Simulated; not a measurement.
# InGaN2: a trial structure relaxed

Where does this trial cell of InGaN2 go when cell and atoms are let free?

Program: an electronic-structure code. Level of theory: DFT PBE, scalar-relativistic, plane waves, PAW. These are calculated values, not measurements.

1 further run of the same task is left out (it didn't finish).

### 1 The system as given

Symmetry: P4/mmm, No. 123, tetragonal system. Conventional cell: a = 3.768 Å, b = 3.768 Å, c = 3.686 Å, α = 90.00°, β = 90.00°, γ = 90.00°. Around In (site symmetry 4/mmm) lie 8 N at 2.64 Å and 4 Ga at 2.66 Å. Ga (site symmetry 4/mmm) is surrounded by 8 N at 2.64 Å and 4 In at 2.66 Å. N (site symmetry mmm) is surrounded by 4 In at 2.64 Å and 4 Ga at 2.64 Å and 4 N at 2.66 Å.

As a file:

```
In Ga N
1.0
     3.76751    0.00000    0.00000
     0.00000    3.76751    0.00000
     0.00000    0.00000    3.68581
In Ga N
1 1 2
Direct
  0.00000 0.00000 0.00000
  0.50000 0.50000 0.00000
  0.00000 0.50000 0.50000
  0.50000 0.00000 0.50000
```

The cell is invented: species swapped into a database cell of TiAgHg2 (P4/mmm, No. 123), with Ga on the Ti sites, In on the Ag sites and N on the Hg sites. The dimensions are guesses.

### 2 The guess as it stands, on a coarse mesh

The input, input.yaml:

```yaml
crystal:
  lattice:
    - [3.76751458, 0.0, 0.0]
    - [0.0, 3.76751458, 0.0]
    - [0.0, 0.0, 3.68580931]
  atoms:
    - { symbol: In, position: [0.0, 0.0, 0.0] }
    - { symbol: Ga, position: [0.5, 0.5, 0.0] }
    - { symbol: "N", position: [0.0, 0.5, 0.5] }
    - { symbol: "N", position: [0.5, 0.0, 0.5] }
basis:
  ecutwfc: 420
kpoints:
  mp_grid: { grid: [4, 4, 6] }
hamiltonian:
  xc: pbe
scf:
  occupations: { method: gaussian, width: 0.1 }
  lower_state_search: "off"
output:
  forces: true
  stress: true
  eigenvalues: true
```

Started as:

```
$ dft run input.yaml --threads 1 --pin off --max-ram 2560MiB --backend cpu --events-out ev --progress --plain --runs-dir out
```

Standard output, shortened:

```text
Warning: RAYON_NUM_THREADS=1 ignored (pool sized by the plan → 1); use --threads N
[...]
Pseudopotentials: kind: paw
Pseudopotential: In, paw, valence charge 13, recommended cutoff 420 eV (normal), In.paw
Pseudopotential: Ga, paw, valence charge 13, recommended cutoff 420 eV (normal), Ga.paw
Pseudopotential: N, paw, valence charge 5, recommended cutoff 420 eV (normal), N.paw
Functional definition: PBE
[...]
Crystal: 4 atoms, lattice volume = 52.317 Å³
Basis set: ecut = 420 eV, 1021 PW (Γ), exchange–correlation on 54×54×50 points (8 copies of the dense FFT grid, shifted against one another)
Bands: 22, of which v1, the nominal top of the filled ones, is band 18 counted from 1 (17 counted from 0)
Symmetry: 16 space group operations
[...]
SCF converged after 7 iterations
Free energy (F): -10141.909085 eV
[...]
E sigma→0 (E₀):  -10141.899397 eV
Entropy (-TS):   -0.019376 eV (-4.844 meV/atom)
Fermi energy:    11.146066 eV
[...]
--- Forces (eV/Å), atoms counted from 1 ---
  atom   1  In     0.00000000     0.00000000     0.00000000
  atom   2  Ga     0.00000000     0.00000000     0.00000000
  atom   3  N      0.00000000     0.00000000     0.00000000
  atom   4  N      0.00000000     0.00000000     0.00000000
[...]
--- Stress (GPa, compression-positive) ---
       14.839082       0.000000       0.000000
        0.000000      14.839082       0.000000
        0.000000       0.000000     -26.481112
  P = ⅓ Tr σ = 1.0657 GPa (10.657 kbar)
--- Band table (eV; the first three rows and the last of 24) ---
[... band rows left out ...]
[...]
```

Wall time 4.7 s (1 thread of Intel Xeon at 2.50GHz (Skylake/Cascade Lake), shared host); peak memory 0.36 GiB.

From the probe: pressure 1.1 GPa, largest force 0.00 eV/Å, gap on this mesh none (metal). The relaxation goes to the converged mesh at once.

### 3 Spin check on a coarse mesh

Edit input.yaml of step 2 so:

```diff
@@ -8,4 +8,4 @@
     - { symbol: Ga, position: [0.5, 0.5, 0.0] }
-    - { symbol: "N", position: [0.0, 0.5, 0.5] }
-    - { symbol: "N", position: [0.5, 0.0, 0.5] }
+    - { symbol: "N", position: [0.0, 0.5, 0.5], spin: 1.0 }
+    - { symbol: "N", position: [0.5, 0.0, 0.5], spin: 1.0 }
 basis:
@@ -23 +23,4 @@
   eigenvalues: true
+  populations: true
+magnetization:
+  spin_polarized: true
```

Started as:

```
$ dft run input.yaml --threads 1 --pin off --max-ram 2560MiB --backend cpu --events-out ev --progress --plain --runs-dir out
```

Standard output, shortened:

```text
[...]
SCF converged after 30 iterations
Magnetization: 0.2621 μB (18.1311 up, 17.8689 down)
Absolute magnetization: 0.2819 μB (∫|ρ↑−ρ↓|, with the PAW one-centre terms)
Spin contamination: 0.0099 ħ² per cell (⟨S²⟩ above its minimum at these occupations)
[...]
        0.000000      14.812078       0.000000
        0.000000       0.000000     -26.644818
  P = ⅓ Tr σ = 0.9931 GPa (9.931 kbar)
--- Band table (eV; the first three rows and the last of 48) ---
[... band rows left out ...]
[...]
--- Löwdin populations: 4 sites ---
  site symbol       q [e]    m [muB]
     0     In     12.2505    -0.0050
     1     Ga     12.6724    -0.0116
     2      N      5.4784     0.1394
     3      N      5.4784     0.1394
  spilling = 0.003341 (of n_electrons = 36.000000)
```

It took 24 s on 1 thread of Intel Xeon at 2.50GHz (Skylake/Cascade Lake), shared host; peak memory 0.38 GiB.

By site:

```tsv
atom	moment in the atom's sphere (μB)	Löwdin electrons
In1	0.00	12.25
Ga2	0.00	12.67
N3	0.13	5.48
N4	0.13	5.48
```

The same cell is solved with trial moments on N. The largest site moment that stays is 0.13 μB and the cell's total 0.26 μB. The workflow keeps spin only above 0.25 μB on a site, so the next run goes without spin.

(Continued in part 2 of 3.)
